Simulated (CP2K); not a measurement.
# C3H10Si (trimethylsilane) at PBE/TZV2P-MOLOPT-PBE-GTH (core potential), part 2 of 2

CP2K 2026.2. Earlier steps stand in the parts before.

### 3 The distorted shape at the same level

Input file molecule.xyz:

```xyz
14

C     -1.049487     1.247157    -1.246466
Si    -0.338800    -0.014600     0.348900
C      1.239400     0.684100     1.077800
C     -0.051300    -1.756700    -0.277600
H     -1.980787     0.861757    -1.668966
H     -1.238587     2.263257    -0.891166
H     -0.314287     1.305857    -2.053966
H     -1.379500    -0.059300     1.420400
H      2.029000     0.733500     0.322800
H      1.601800     0.063500     1.901200
H      1.081800     1.694100     1.464300
H     -0.968800    -2.184000    -0.689800
H      0.706900    -1.767300    -1.065700
H      0.291900    -2.413100     0.526000
```

Input file molecule.inp:

```
&GLOBAL
    PROJECT molecule
    RUN_TYPE ENERGY
    PRINT_LEVEL MEDIUM
&END GLOBAL
&FORCE_EVAL
    METHOD Quickstep
    &DFT
        BASIS_SET_FILE_NAME BASIS_MOLOPT_UZH
        POTENTIAL_FILE_NAME POTENTIAL_UZH
        # Quickstep
        &QS
            METHOD GPW
            EPS_DEFAULT 1.0E-10
        &END QS
        # real-space grids
        &MGRID
            CUTOFF 400
            REL_CUTOFF 50
            NGRIDS 4
        &END MGRID
        &POISSON
            PERIODIC NONE
            POISSON_SOLVER MULTIPOLE
        &END POISSON
        &SCF
            SCF_GUESS ATOMIC
            EPS_SCF 1.0E-06
            MAX_SCF 100
            ADDED_MOS 3
            &DIAGONALIZATION
                ALGORITHM STANDARD
            &END DIAGONALIZATION
            &MIXING
                METHOD DIRECT_P_MIXING
                ALPHA 0.4
            &END MIXING
        &END SCF
        # exchange and correlation
        &XC
            &XC_FUNCTIONAL PBE
            &END XC_FUNCTIONAL
        &END XC
        &PRINT
            &MOMENTS
                PERIODIC F
                REFERENCE COM
                MAX_MOMENT 1
            &END MOMENTS
            &MO ON
                ENERGIES T
                OCCUPATION_NUMBERS T
                NDIGITS 6
                &EACH
                    QS_SCF 0
                &END EACH
                ADD_LAST NUMERIC
            &END MO
            &HIRSHFELD OFF
            &END HIRSHFELD
        &END PRINT
    &END DFT
    &SUBSYS
        &CELL
            ABC 11 11.7 11
            PERIODIC NONE
        &END CELL
        &TOPOLOGY
            COORD_FILE_NAME molecule.xyz
            COORD_FILE_FORMAT XYZ
            &CENTER_COORDINATES
            &END CENTER_COORDINATES
        &END TOPOLOGY
        &KIND C
            BASIS_SET TZV2P-MOLOPT-PBE-GTH-q4
            POTENTIAL GTH-PBE-q4
        &END KIND
        &KIND Si
            BASIS_SET TZV2P-MOLOPT-PBE-GTH-q4
            POTENTIAL GTH-PBE-q4
        &END KIND
        &KIND H
            BASIS_SET TZV2P-MOLOPT-PBE-GTH-q1
            POTENTIAL GTH-PBE-q1
        &END KIND
    &END SUBSYS
&END FORCE_EVAL
```

On the command line:

```
$ OMP_NUM_THREADS=1 cp2k.psmp -i molecule.inp -o molecule.out
```

Output:

```text
CP2K| version string:                                       CP2K version 2026.2
 CP2K| Input file name                                              molecule.inp

 GLOBAL| Basis set file name                                    BASIS_MOLOPT_UZH
 GLOBAL| Potential file name                                       POTENTIAL_UZH
 GLOBAL| Coordinate file name                                       molecule.xyz
 GLOBAL| Method name                                                        CP2K
 GLOBAL| Project name                                                   molecule
 GLOBAL| Run type                                                         ENERGY
 GLOBAL| FFT library                                                       FFTW3
 GLOBAL| Diagonalization library                                       ScaLAPACK
 GLOBAL| Global print level                                               MEDIUM
 GLOBAL| Total number of message passing processes                             1
 GLOBAL| Number of threads for this process                                    1
 GLOBAL| CPU model name                                                  UNKNOWN

 CELL| Volume [angstrom^3]:                                          1415.700000
 CELL| Vector a [angstrom]:      11.000     0.000     0.000   |a| =    11.000000
 CELL| Vector b [angstrom]:       0.000    11.700     0.000   |b| =    11.700000
 CELL| Vector c [angstrom]:       0.000     0.000    11.000   |c| =    11.000000
 CELL| Angle (b,c), alpha [degree]:                                    90.000000
 CELL| Angle (a,c), beta  [degree]:                                    90.000000
 CELL| Angle (a,b), gamma [degree]:                                    90.000000
 CELL| Numerically orthorhombic:                                             YES
 CELL| Periodicity                                                          NONE

 GENERATE|  Preliminary Number of Bonds generated:                             0
 GENERATE|  Achieved consistency in connectivity generation.

 PW_GRID| Information for grid number                                          1
 PW_GRID| Cutoff [a.u.]                                                     23.3
 PW_GRID| spherical cutoff:                                                   NO
 PW_GRID|   Bounds   1              0      49                Points:          50
 PW_GRID|   Bounds   2              0      49                Points:          50
 PW_GRID|   Bounds   3              0      49                Points:          50
 PW_GRID| Volume element (a.u.^3)  0.7643E-01     Volume (a.u.^3)      9553.6173
 PW_GRID| Grid span                                                    HALFSPACE

 DFT| Spin restricted Kohn-Sham (RKS) calculation                            RKS
 DFT| Multiplicity                                                             1
 DFT| Number of spin states                                                    1
 DFT| Charge                                                                   0
 DFT| Self-interaction correction (SIC)                                       NO
 DFT| Cutoffs: density                                              1.000000E-10
 DFT|          gradient                                             1.000000E-10
 DFT|          tau                                                  1.000000E-10
 DFT|          cutoff_smoothing_range                               0.000000E+00
 DFT| XC density smoothing                                                  NONE
 DFT| XC derivatives                                                          PW

 FUNCTIONAL| PBE:

 QS| Method:                                                                 GPW
 QS| Density plane wave grid type                        NON-SPHERICAL FULLSPACE
 QS| Number of grid levels:                                                    4
 QS| Density cutoff [a.u.]:                                                200.0
 QS| Multi grid cutoff [a.u.]: 1) grid level                               200.0
 QS|                           2) grid level                                66.7
 QS|                           3) grid level                                22.2
 QS|                           4) grid level                                 7.4
 QS| Grid level progression factor:                                          3.0
 QS| Relative density cutoff [a.u.]:                                        25.0
 QS| Interaction thresholds: eps_pgf_orb:                                1.0E-05
 QS|                         eps_filter_matrix:                          0.0E+00
 QS|                         eps_core_charge:                            1.0E-12
 QS|                         eps_rho_gspace:                             1.0E-10
 QS|                         eps_rho_rspace:                             1.0E-10
 QS|                         eps_gvg_rspace:                             1.0E-05
 QS|                         eps_ppl:                                    1.0E-02
 QS|                         eps_ppnl:                                   1.0E-07

 ATOMIC KIND INFORMATION

  1. Atomic kind: C                                     Number of atoms:       3

     Orbital Basis Set                                   TZV2P-MOLOPT-PBE-GTH-q4

       Number of orbital shell sets:                                           1
       Number of orbital shells:                                               9
       Number of primitive Cartesian functions:                                5
[... 161 lines left out ...]
 Energy components [Hartree]           Total Energy ::           -5.282044589276
[... 1 line left out ...]
                                     Kinetic Energy ::            3.394620915655
[... 2 lines left out ...]
                                        Core Energy ::           -8.294411848339
[... 1 line left out ...]
                                     Coulomb Energy ::            4.390815230518
[... 1 line left out ...]
                       Local Pseudopotential Energy ::          -12.387857835263
[... 22 lines left out ...]
                  Iteration          Convergence                     Energy [au]
[... 7 lines left out ...]
                                        Band Energy ::           -0.984334993298
[... 1 line left out ...]
                                   Potential Energy ::           -5.040685931362
[... 2 lines left out ...]
                                          XC Energy ::           -0.978185127227
[... 1 line left out ...]
                       Total Pseudopotential Energy ::           -7.083968923771
[... 1 line left out ...]
                    Nonlocal Pseudopotential Energy ::            0.844863215548
[... 27 lines left out ...]
 Energy components [Hartree]           Total Energy ::           -0.424114007691
[... 1 line left out ...]
                                     Kinetic Energy ::            0.462903625467
[... 2 lines left out ...]
                                        Core Energy ::           -0.479182004469
[... 1 line left out ...]
                                     Coulomb Energy ::            0.299515837225
[... 1 line left out ...]
                       Local Pseudopotential Energy ::           -0.960851778720
[... 21 lines left out ...]
  Step     Update method      Time    Convergence         Total energy    Change
[... 3 lines left out ...]
  Decoupling Energy:                                               0.0000060468
[... 3 lines left out ...]
  Decoupling Energy:                                               0.0000035283
[... 3 lines left out ...]
  Decoupling Energy:                                               0.0000051501
[... 3 lines left out ...]
  Decoupling Energy:                                               0.0000062574
[... 3 lines left out ...]
  Decoupling Energy:                                               0.0000062278
[... 3 lines left out ...]
  Decoupling Energy:                                               0.0000062145
[... 3 lines left out ...]
  Decoupling Energy:                                               0.0000062148
[... 2 lines left out ...]
  *** SCF run converged in    14 steps ***

  Electronic density on regular grids:        -26.0000000000       -0.0000000000
  Core density on regular grids:               25.9999999975       -0.0000000025
  Total charge density on r-space grids:       -0.0000000025
  Total charge density g-space grids:          -0.0000000025

  Overlap energy of the core charge distribution:               0.00000266939093
  Self energy of the core charge distribution:                -64.31657852329641
  Core Hamiltonian energy:                                     19.63505171095410
  Hartree energy:                                              27.73970566588696
  Exchange-correlation energy:                                -10.00735780443568

  Total energy:                                               -26.94917628150011

 MO| EIGENVALUES AND OCCUPATION NUMBERS
 MO|
 MO|  Index      Eigenvalue [a.u.]        Eigenvalue [eV]             Occupation
 MO|      1              -0.641823             -17.464881               2.000000
 MO|      2              -0.616075             -16.764248               2.000000
 MO|      3              -0.599324             -16.308440               2.000000
[... 12 lines of this table left out ...]
 MO|     16               0.030753               0.836834               0.000000
 MO| Sum:                                                              26.000000
 MO| E(Fermi):           -0.245446 a.u.         -6.678919 eV
 MO| Band gap:            0.257915 a.u.          7.018222 eV

 !-----------------------------------------------------------------------------!
                     Mulliken Population Analysis

 #  Atom  Element  Kind  Atomic population                           Net charge
       1     C        1          4.154217                             -0.154217
       2     Si       2          3.492362                              0.507638
       3     C        1          4.048841                             -0.048841
[... 10 lines of this table left out ...]
      14     H        3          1.012710                             -0.012710
 # Total charge                             26.000000                  0.000000

 !-----------------------------------------------------------------------------!

 ELECTRIC/MAGNETIC MOMENTS
  Reference Point [Bohr]             10.14361514     11.25222386     10.63202961
  Charges
    Electronic=    -26.00000000    Core=    26.00000000    Total=     0.00000000
  Dipoles are based on the traditional operator.
  Dipole moment [Debye]
    X=  0.6823104E+00 Y= -0.3229005E+00 Z= -0.6654472E-01  Total=      0.7577865

 ENERGY| Total FORCE_EVAL ( QS ) energy [hartree]            -26.949176281500108

 MEMORY| Estimated peak process memory [MiB]                                1040

 -------------------------------------------------------------------------------
 ----                             MULTIGRID INFO                            ----
 -------------------------------------------------------------------------------
 count for grid        1:          16538          cutoff [a.u.]          200.00
 count for grid        2:          18127          cutoff [a.u.]           66.67
 count for grid        3:          11785          cutoff [a.u.]           22.22
 count for grid        4:           5403          cutoff [a.u.]            7.41
 total gridlevel count  :          51853

 -------------------------------------------------------------------------------
 -                                                                             -
 -                                T I M I N G                                  -
 -                                                                             -
 -------------------------------------------------------------------------------
 SUBROUTINE                       CALLS  ASD         SELF TIME        TOTAL TIME
                                MAXIMUM       AVERAGE  MAXIMUM  AVERAGE  MAXIMUM
 CP2K                                 1  1.0    0.121    0.121   27.362   27.362
 qs_energies                          1  2.0    0.000    0.000   26.758   26.758
 scf_env_do_scf                       1  3.0    0.000    0.000   26.204   26.204
 scf_env_do_scf_inner_loop           14  4.0    0.001    0.001   26.204   26.204
 qs_ks_update_qs_env                 14  5.0    0.000    0.000   21.961   21.961
 rebuild_ks_matrix                   14  6.0    0.000    0.000   21.959   21.959
 qs_ks_build_kohn_sham_matrix        14  7.0    0.002    0.002   21.959   21.959
 qs_vxc_create                       14  8.0    0.000    0.000   16.285   16.285
 xc_vxc_pw_create                    14  9.0    0.181    0.181   16.285   16.285
 fft_wrap_pw1pw2                    244 10.3    0.005    0.005   14.617   14.617
 fft_wrap_pw1pw2_200                157 11.8    1.353    1.353   14.202   14.202
 xc_rho_set_and_dset_create          14 10.0    0.136    0.136    9.792    9.792
 xc_pw_derive                        84 11.0    0.001    0.001    8.478    8.478
 fft3d_s                            245 12.2    7.523    7.523    7.529    7.529
 xc_pw_divergence                    14 10.0    0.001    0.001    6.236    6.236
 -------------------------------------------------------------------------------

 -------------------------------------------------------------------------------
```

It took 28 s on 1 thread of Arm Neoverse V2, shared host; peak memory 1.1 GiB.

### 4 Summary of results

This closing draws on all 2 parts.

At PBE/TZV2P-MOLOPT-PBE-GTH (core potential):

```
                                                          quantity         value
                                         first shape: total energy  -26.96531 Eh
                                        first shape: dipole moment        0.64 D
                                          first shape: HOMO energy      -7.19 eV
                                          first shape: LUMO energy       0.34 eV
                                        first shape: HOMO–LUMO gap       7.53 eV
                                     distorted shape: total energy  -26.94918 Eh
                                    distorted shape: dipole moment        0.76 D
                                      distorted shape: HOMO energy      -6.68 eV
                                      distorted shape: LUMO energy       0.34 eV
                                    distorted shape: HOMO–LUMO gap       7.02 eV
energy change with the C1–Si2 bond stretched from 1.874 to 2.155 Å      0.439 eV
```

In words: With the C1–Si2 bond stretched from 1.874 to 2.155 Å the energy rises by 0.44 eV (10.1 kcal/mol). The first shape isn't relaxed at this level, so the change isn't measured from a minimum.
